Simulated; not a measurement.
**In4Sb3As: a trial structure relaxed**

The task: take a trial cell of In4Sb3As to zero force and stress.

Method: DFT PBE, scalar-relativistic, plane waves, PAW.

**1. Starting point**

It takes space group P-4m2 (No. 115, tetragonal). The conventional cell has a = 4.244 Å, b = 4.244 Å, c = 12.003 Å, α = 90.00°, β = 90.00°, γ = 90.00°. Around In (site symmetry 2mm) lie 2 As at 2.60 Å and 2 Sb at 2.60 Å. In (site symmetry 2mm) is surrounded by 4 Sb at 2.60 Å. Sb (site symmetry 2mm) is surrounded by 4 In at 2.60 Å. Sb (site symmetry -4m2) has 4 In at 2.60 Å as nearest neighbours. Around As (site symmetry -4m2) lie 4 In at 2.60 Å.

As a file:

```
CELL_PARAMETERS angstrom
4.24387 0.00000 0.00000
0.00000 4.24387 0.00000
0.00000 0.00000 12.00347
ATOMIC_POSITIONS crystal
In 0.50000 0.00000 0.87500
In 0.00000 0.50000 0.12500
In 0.50000 0.00000 0.37500
In 0.00000 0.50000 0.62500
Sb 0.00000 0.00000 0.25000
Sb 0.50000 0.50000 0.50000
Sb 0.00000 0.00000 0.75000
As 0.50000 0.50000 0.00000
```

The start is an ordering of an alloy on its end members' structure types: elements ordered on the sites of the InSb type, As/Sb on Sb (P-4m2, No. 115).

**2. A first look at the guess**

Contents of input.yaml:

```yaml
crystal:
  lattice:
    - [4.24386868, 0.0, 0.0]
    - [0.0, 4.24386868, 0.0]
    - [0.0, 0.0, 12.00347328]
  atoms:
    - { symbol: In, position: [0.5, 0.0, 0.875] }
    - { symbol: In, position: [0.0, 0.5, 0.125] }
    - { symbol: In, position: [0.5, 0.0, 0.375] }
    - { symbol: In, position: [0.0, 0.5, 0.625] }
    - { symbol: Sb, position: [0.0, 0.0, 0.25] }
    - { symbol: Sb, position: [0.5, 0.5, 0.5] }
    - { symbol: Sb, position: [0.0, 0.0, 0.75] }
    - { symbol: As, position: [0.5, 0.5, 0.0] }
basis:
  ecutwfc: 420
kpoints:
  mp_grid: { grid: [4, 4, 2] }
hamiltonian:
  xc: pbe
scf:
  occupations: { method: gaussian, width: 0.1 }
  lower_state_search: "off"
output:
  forces: true
  stress: true
  eigenvalues: true
```

Started as:

```sh
> dft run input.yaml --threads 1 --pin off --max-ram 2560MiB --backend cpu --events-out ev --progress --plain --runs-dir out
```

Log, shortened:

```text
Warning: RAYON_NUM_THREADS=1 ignored (pool sized by the plan → 1); use --threads N
[...]
Pseudopotentials: kind: paw
Pseudopotential: In, paw, valence charge 13, recommended cutoff 420 eV (normal), In.paw
Pseudopotential: Sb, paw, valence charge 15, recommended cutoff 420 eV (normal), Sb.paw
Pseudopotential: As, paw, valence charge 15, recommended cutoff 420 eV (normal), As.paw
Functional definition: PBE
[...]
Crystal: 8 atoms, lattice volume = 216.188 Å³
Basis set: ecut = 420 eV, 4225 PW (Γ), exchange–correlation on 60×60×162 points (8 copies of the dense FFT grid, shifted against one another)
Bands: 68, of which v1, the nominal top of the filled ones, is band 56 counted from 1 (55 counted from 0)
[...]
Entropy (-TS):   -0.000000 eV (-0.000 meV/atom)
Fermi energy:    10.462537 eV
[...]
--- Forces (eV/Å), atoms counted from 1 ---
  atom   1  In     0.00000000     0.00000000     1.62781705
  atom   2  In     0.00000000     0.00000000    -1.62781705
  atom   3  In     0.00000000     0.00000000    -0.01382671
  atom   4  In     0.00000000     0.00000000     0.01382671
  atom   5  Sb    -0.00000000     0.00000000    -0.15082977
  atom   6  Sb     0.00000000     0.00000000     0.00000000
  atom   7  Sb    -0.00000000     0.00000000     0.15082977
  atom   8  As     0.00000000     0.00000000     0.00000000
[...]
--- Stress (GPa, compression-positive) ---
       18.880698       0.000000      -0.000000
        0.000000      18.880698       0.000000
       -0.000000       0.000000      17.880859
  P = ⅓ Tr σ = 18.5474 GPa (185.474 kbar)
--- Band table (eV; the first three rows and the last of 12) ---
[...]
```

It took 11 s on 1 thread of Arm Neoverse V2, shared host; peak memory 0.47 GiB.

Read-out: pressure 18.5 GPa, largest force 1.63 eV/Å, gap on this mesh 0.68 eV. A guess like this is first relaxed loosely on the coarse mesh.

[end of part 1 of 4]
